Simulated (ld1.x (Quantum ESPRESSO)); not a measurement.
# Pseudopotential generation for Bi: PAW, LDA (PW92)

Task: generate the file, and judge it by its errors in other configurations, its logarithmic derivatives, its ghosts and its cutoff.

Method: ld1.x (Quantum ESPRESSO) 7.5, LDA (PW92), scalar-relativistic.

## Step 1: The design

Typed settings, in words:

| Item | Value |
| --- | --- |
| element | bismuth (Bi, Z = 83) |
| type | PAW |
| frozen core | [Kr] 4d10 4f14 5s2 |
| valence charge | 21 |
| reference configuration | 5p6 5d10 6s2 6p2.5 (charge +0.5) |
| partial waves | 6s (bound): rcut 1.55, rcutus 2.10 bohr; 6s channel at 1.25 Ry: rcut 1.55, rcutus 2.10 bohr; 5p (bound): rcut 1.40, rcutus 1.90 bohr; 6p (bound): rcut 1.40, rcutus 1.90 bohr; 5d (bound): rcut 1.20, rcutus 1.30 bohr; 5d channel at -1.45 Ry: rcut 1.20, rcutus 1.30 bohr |
| local potential | all-electron potential smoothed inside 1.00 bohr (lloc = -2) |
| core correction | Bessel-smoothed model core inside 0.75 bohr |
| augmentation charge | PSQ, inside the norm-conserving radii |

An earlier all-electron run gives the scale for the radii.

All-electron outer shells of the reference configuration (LDA (PW92), scalar-relativistic, ld1.x):

```tsv
shell	level (eV)	outermost node (bohr)	outermost maximum (bohr)
5s	-161.94	0.44	0.77
4f	-156.86	–	0.34
5p	-99.87	0.48	0.86
5d	-31.08	0.51	1.03
6s	-18.46	0.98	1.86
6p	-8.11	1.14	2.41
```

## Step 2: Generation

Contents of Bi.in:

```
 &input
   title='Bi', zed=83., rel=1, dft='PW', iswitch=3,
   config='[Xe] 4f14 5d10 6s2 6p2.5',
   nld=3, rlderiv=2.30, eminld=-9.0, emaxld=5.0, deld=0.04
 /
 &inputp
   pseudotype=3, lpaw=.true., tm=.true., lloc=-2, rcloc=1.00,
   nlcc=.true., new_core_ps=.true., rcore=0.75,
   which_augfun='PSQ', rmatch_augfun_nc=.true.,
   file_pseudopw='Bi.UPF', file_wfcaegen='ae.wfc', file_wfcncgen='nc.wfc', file_beta='beta', file_chi='chi', file_wfcusgen='us.wfc'
 /
6
6S  1  0   2.00   0.00  1.55  2.10  0.0
6S  1  0   0.00   1.25  1.55  2.10  0.0
5P  2  1   6.00   0.00  1.40  1.90  0.0
6P  3  1   2.50   0.00  1.40  1.90  0.0
5D  3  2  10.00   0.00  1.20  1.30  0.0
5D  3  2   0.00  -1.45  1.20  1.30  0.0
 &test
   configts(1)='5p6 5d10 6s2 6p2.5'
 /
```

The run is started by

```sh
ld1.x < Bi.in > Bi.out
```

Output in Bi.out (without the banner and most projector matrices):

```text
     Program LD1 v.7.5
     --------------------------- All-electron run ----------------------------

     Bi
     scalar relativistic calculation

     atomic number is 83.00
     dft =PW   lsd =0 sic =0 latt =0  beta=0.20 tr2=1.0E-14
     Exchange-correlation= PW
                           (   1   4   0   0   0   0   0)
     mesh =1283 r(mesh) = 100.09897 a.u. xmin = -7.00 dx = 0.01250
     1 Ry =  13.60569312 eV, c = 137.03599908

     n l     nl                  e(Ry)          e(Ha)          e(eV)
     1 0     1S 1( 2.00)     -6660.5924     -3330.2962    -90621.9766
     2 0     2S 1( 2.00)     -1197.0512      -598.5256    -16286.7107
     2 1     2P 1( 6.00)     -1024.2002      -512.1001    -13934.9542
     3 0     3S 1( 2.00)      -289.1458      -144.5729     -3934.0286
     3 1     3P 1( 6.00)      -239.7823      -119.8911     -3262.4043
     4 0     4S 1( 2.00)       -66.5311       -33.2656      -905.2018
     4 1     4P 1( 6.00)       -50.3570       -25.1785      -685.1421
     3 2     3D 1(10.00)      -190.1846       -95.0923     -2587.5933
     5 0     5S 1( 2.00)       -11.9025        -5.9512      -161.9416
     5 1     5P 1( 6.00)        -7.3405        -3.6703       -99.8727
     4 2     4D 1(10.00)       -31.8847       -15.9424      -433.8135
     4 3     4F 1(14.00)       -11.5293        -5.7646      -156.8640
     5 2     5D 1(10.00)        -2.2847        -1.1424       -31.0853
     6 0     6S 1( 2.00)        -1.3566        -0.6783       -18.4575
     6 1     6P 1( 2.50)        -0.5959        -0.2979        -8.1073

     final scf error:  3.2E-15 reached in  26 iterations

     Etot =  -43038.382090 Ry,  -21519.191045 Ha, -585567.019223 eV

     Ekin =   48824.500287 Ry,   24412.250144 Ha,  664291.167793 eV
     Encl = -107596.590927 Ry,  -53798.295463 Ha,-1463926.197230 eV
     Eh   =   16499.767733 Ry,    8249.883867 Ha,  224490.776377 eV
     Exc  =    -766.059183 Ry,    -383.029592 Ha,  -10422.766163 eV

     normalization and overlap integrals

     s(1S/1S) =  1.000000  <r> =   0.0158  <r2> =    0.0003  r(max) =   0.0096
     s(2S/2S) =  1.000000  <r> =   0.0665  <r2> =    0.0052  r(max) =   0.0561
     s(2P/2P) =  1.000000  <r> =   0.0606  <r2> =    0.0045  r(max) =   0.0471
     s(3S/3S) =  1.000000  <r> =   0.1717  <r2> =    0.0337  r(max) =   0.1582
     s(3P/3P) =  1.000000  <r> =   0.1738  <r2> =    0.0350  r(max) =   0.1582
     s(4S/4S) =  1.000000  <r> =   0.3773  <r2> =    0.1606  r(max) =   0.3565
     s(4P/4P) =  1.000000  <r> =   0.4029  <r2> =    0.1844  r(max) =   0.3748
     s(3D/3D) =  1.000000  <r> =   0.1575  <r2> =    0.0290  r(max) =   0.1295
     s(5S/5S) =  1.000000  <r> =   0.8299  <r2> =    0.7716  r(max) =   0.7739
     s(5P/5P) =  1.000000  <r> =   0.9475  <r2> =    1.0122  r(max) =   0.8553
     s(4D/4D) =  1.000000  <r> =   0.4227  <r2> =    0.2062  r(max) =   0.3795
     s(4F/4F) =  1.000000  <r> =   0.4411  <r2> =    0.2322  r(max) =   0.3434
     s(5D/5D) =  1.000000  <r> =   1.2345  <r2> =    1.7652  r(max) =   1.0316
     s(6S/6S) =  1.000000  <r> =   2.1431  <r2> =    5.1873  r(max) =   1.8564
     s(6P/6P) =  1.000000  <r> =   2.8995  <r2> =    9.6283  r(max) =   2.4137

     ------------------------ End of All-electron run ------------------------

     --------------------- Generating PAW atomic setup --------------------

      Generating local potential from pseudized AE potential:
      Matching radius rcloc =   1.0000
      Enforcing V''(0)=0 (lloc=-2)

      Local pseudo, rcloc= 1.006 Estimated cut-off energy=    31.13 Ry

      Computing core charge for nlcc:

       r > 0.75 : true rho core
      Core charge pseudized with two Bessel functions
      Integrated core pseudo-charge :  24.75
      Wfc-us  6S rcutus= 2.077  Estimated cut-off energy=    10.81 Ry
      Wfc-us  6S rcutus= 2.077  Estimated cut-off energy=    16.34 Ry
      Wfc-us  5P rcutus= 1.880  Estimated cut-off energy=    25.58 Ry
      Wfc-us  6P rcutus= 1.880  Estimated cut-off energy=    19.71 Ry
      Wfc-us  5D rcutus= 1.292  Estimated cut-off energy=    68.85 Ry
      Wfc-us  5D rcutus= 1.292  Estimated cut-off energy=    71.09 Ry

     Required augmentation: PSQ   radius:    2.100000

     Q pseudized with Bessel functions
     Expected ecutrho=     294.5314 due to l1=  2   l2=  2

     Estimated PAW energy =-1063.545902 Ryd

     The PAW screened D coefficients
     4.83355     4.47597     0.00000     0.00000     0.00000     0.00000
     4.47597     4.19681     0.00000     0.00000     0.00000     0.00000
     0.00000     0.00000    -2.94064    -1.16175     0.00000     0.00000
     0.00000     0.00000    -1.16175     0.28166     0.00000     0.00000
     0.00000     0.00000     0.00000     0.00000     1.68222     1.10910
     0.00000     0.00000     0.00000     0.00000     1.10910     0.73287

     The PAW descreened D coefficients (US)
     2.72359     2.33767     0.00000     0.00000     0.00000     0.00000
     2.33767     1.99657     0.00000     0.00000     0.00000     0.00000
     0.00000     0.00000     8.10681     3.39895     0.00000     0.00000
     0.00000     0.00000     3.39895     1.45009     0.00000     0.00000
     0.00000     0.00000     0.00000     0.00000     1.06057     0.67122
     0.00000     0.00000     0.00000     0.00000     0.67122     0.42900

     ------------------- End of pseudopotential generation -------------------

     [... the all-electron block is printed once more ...]


     Computing logarithmic derivative in   2.31042
     Computing logarithmic derivative in   2.31042
     Computing the partial wave expansion
     R is outside the sphere for l=    0 j= 0.00
     R is outside the sphere for l=    0 j= 0.00
     R is outside the sphere for l=    1 j= 0.00
     R is outside the sphere for l=    1 j= 0.00
     R is outside the sphere for l=    2 j= 0.00
     R is outside the sphere for l=    2 j= 0.00

     ---------------------- Testing the pseudopotential ----------------------

     Bi
     scalar relativistic calculation

     atomic number is 83.00   valence charge is 21.00
     dft = SLA  PW   NOGX NOGC   lsd =0 sic =0 latt =0  beta=0.20 tr2=1.0E-14
     mesh =1283 r(mesh) = 100.09897 xmin = -7.00 dx = 0.01250

     n l     nl             e AE (Ry)        e PS (Ry)    De AE-PS (Ry)
     2 1     5P   1( 6.00)       -7.34050       -7.34041       -0.00009
     3 2     5D   1(10.00)       -2.28472       -2.28468       -0.00005
     1 0     6S   1( 2.00)       -1.35660       -1.35658       -0.00002
     3 1     6P   1( 2.50)       -0.59588       -0.59586       -0.00001

     eps = 1.5E-16  iter =  6

     Etot =  -43038.382090 Ry,  -21519.191045 Ha, -585567.019223 eV
     Etotps = -1063.546095 Ry,    -531.773048 Ha,  -14470.281794 eV

     Ekin =     570.928430 Ry,     285.464215 Ha,    7767.877013 eV
     Encl =   -1145.008501 Ry,    -572.504250 Ha,  -15578.634283 eV
     Ehrt =     276.593437 Ry,     138.296718 Ha,    3763.245423 eV
     Ecxc =    -766.059461 Ry,    -383.029731 Ha,  -10422.769946 eV
     (Ecc =     -97.797536 Ry,     -48.898768 Ha,   -1330.603263 eV)

     ---------------------- End of pseudopotential test ----------------------
```

It took 2.1 s on 1 thread of Neoverse-V2, shared host. This counts the later configuration tests of the new file too.

All-electron and pseudo partial waves u(r) = r·R(r), from the program's wave files:

```
r (bohr)    6p AE    6p PS    5d AE   5d PS
   0.105  -0.1171  -0.0008   0.3523  0.0061
   0.210   0.0408  -0.0028  -0.1866  0.0465
   0.315   0.1934  -0.0049  -0.5202  0.1428
   0.420   0.0795  -0.0056  -0.3397  0.2970
   0.525  -0.1123  -0.0031   0.0538  0.4903
   0.630  -0.2518   0.0049   0.4395  0.6901
   0.735  -0.3040   0.0201   0.7294  0.8615
   0.840  -0.2800   0.0439   0.9097  0.9789
   0.945  -0.2045   0.0773   0.9973  1.0333
   1.050  -0.1004   0.1201   1.0161  1.0319
   1.155   0.0146   0.1717   0.9891  0.9929
   1.260   0.1288   0.2304   0.9335  0.9336
   1.365   0.2351   0.2938   0.8624  0.8624
   1.470   0.3299   0.3591   0.7845  0.7845
   1.575   0.4116   0.4232   0.7056  0.7056
   1.680   0.4799   0.4830   0.6291  0.6291
   1.785   0.5353   0.5356   0.5572  0.5572
   1.890   0.5788   0.5788   0.4910  0.4910
   1.995   0.6117   0.6117   0.4308  0.4308
   2.100   0.6352   0.6352   0.3768  0.3768
   2.205   0.6504   0.6504   0.3287  0.3287
   2.310   0.6585   0.6585   0.2861  0.2861
   2.415   0.6606   0.6606   0.2486  0.2486
   2.520   0.6575   0.6575   0.2157  0.2157
   2.625   0.6503   0.6503   0.1869  0.1869
   2.730   0.6395   0.6395   0.1617  0.1617
```

(Part 1 of 2 ends here.)
